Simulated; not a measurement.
# CH5AsNSi: single point from an input written key by key

The task is a single point from an input written key by key, for CH5AsNSi.

Program: the Python package of the program. Level of theory: B97M-V/def2-SVP. These are calculated values, not measurements.

### 1 Starting point

Bond lengths: N1–C2 1.282 Å, C2–Si3 1.842 Å, Si3–As4 2.321 Å, N1–H5 1.030 Å, C2–H6 1.086 Å, Si3–H7 1.470 Å, As4–H8 1.564 Å, As4–H9 1.564 Å. Angles: N1–C2–Si3 119.9°, N1–C2–H6 120.4°, Si3–C2–H6 119.7°, C2–N1–H5 120.5°, C2–Si3–As4 109.4°, C2–Si3–H7 109.5°, As4–Si3–H7 109.4°, Si3–As4–H8 92.0°, Si3–As4–H9 92.0°, H8–As4–H9 92.8°.

No structure file is read: the coordinates are typed or built in the script.

### 2 Script

ch5asnsi_deck.py

```python
import dft as az
import numpy as np

DECK = """
crystal:
  periodic: [false, false, false]
  atoms:
    - { symbol: "N", position_ang: [-1.8002, 0.648, 0.2945] }
    - { symbol: C, position_ang: [-1.2357, -0.4971, 0.1824] }
    - { symbol: Si, position_ang: [0.5689, -0.6671, 0.5085] }
    - { symbol: As, position_ang: [1.7507, 0.6762, -0.9696] }
    - { symbol: H, position_ang: [-2.8089, 0.7543, 0.1145] }
    - { symbol: H, position_ang: [-1.8148, -1.3698, -0.1033] }
    - { symbol: H, position_ang: [0.9708, -2.0691, 0.3229] }
    - { symbol: H, position_ang: [3.0606, 0.5469, -0.1256] }
    - { symbol: H, position_ang: [1.3087, 1.9777, -0.2241] }
magnetization:
  spin_polarized: true
  initial_magnetization: 1
basis:
  gaussian: { orbitals: def2-SVP }
hamiltonian:
  xc: { name: B97M-V }
output:
  forces: true
"""

session = az.Session.from_yaml(DECK)
r = session.plan(threads=1).execute().report

for key in ("converged", "free_energy_ev", "reference_energy_ev", "n_frozen", "n_occupied", "n_virtual"):
    print(f"{key:22s} {r[key]}")
symbols = ["N", "C", "Si", "As", "H", "H", "H", "H", "H"]

print("forces (eV/A)")
for symbol, f in zip(symbols, r["forces_ev_ang"]):
    print(f"  {symbol:2s} {f[0]:9.4f} {f[1]:9.4f} {f[2]:9.4f}")
charges = r["charge_distribution"]
dipole = np.array(charges["dipole_moment_e_ang"]) * 4.803205
print("dipole (D): {:.3f} {:.3f} {:.3f}, length {:.3f}".format(*dipole, np.linalg.norm(dipole)))
print("atom  Mulliken   Lowdin")
for symbol, m, l in zip(symbols, charges["mulliken_charges_e"], charges["lowdin_charges_e"]):
    print(f"{symbol:4s} {m:9.3f} {l:8.3f}")
```

### 3 The run

Launch:

```
> python ch5asnsi_deck.py
```

Output:

```text
converged              True
free_energy_ev         -71299.86864622877
reference_energy_ev    -71299.86864622877
n_frozen               0
n_occupied             [33, 32]
n_virtual              [70, 71]
forces (eV/A)
  N     0.6543    0.7473    0.2612
  C    -1.3854    0.9843   -0.1010
  Si    0.2554    0.1694    0.3287
  As    0.5632    0.7845    0.6515
  H     0.3565   -0.8249   -0.1493
  H    -0.3178   -0.8709   -0.0823
  H     0.1398   -0.5697   -0.0976
  H    -0.4613    0.0968   -0.4209
  H     0.1954   -0.5170   -0.3904
dipole (D): -0.720 -0.747 -0.261, length 1.070
atom  Mulliken   Lowdin
N       -0.222    0.057
C       -0.113   -0.162
Si       0.295    0.167
As       0.009    0.107
H        0.116   -0.003
H        0.031   -0.024
H       -0.087   -0.095
H       -0.027   -0.030
H       -0.003   -0.018
```

It took 13 s on 1 thread of Intel Xeon 6975P-C (Granite Rapids), shared host; peak memory 0.37 GiB.

Lines on the test bed's own set-up are left out of the output.

### 4 The run's own record

The report of the run holds:

```tsv
item	value
SCF cycles in all	23
orbitals	103
total energy (eV)	-71299.86865
```

### 5 Outcome

| quantity | value |
| --- | --- |
| total energy | -71299.8686 eV |
| largest force | 1.702 eV/Å |
| dipole moment | 1.07 D |
| <S²> of the mean field (pure state) | 0.757 (0.75) |

In words: Forces reach 1.70 eV/Å, so the atoms aren't at rest. Reading the output:
- The geometry is a force-field or estimated start, not a minimum of this method, and the basis set is short of its limit.
- The species is open-shell (spin multiplicity 2).
- The Löwdin charges here are taken after orthogonalising the functions within each atom; they differ from plain Löwdin charges, and their signs can be unphysical.
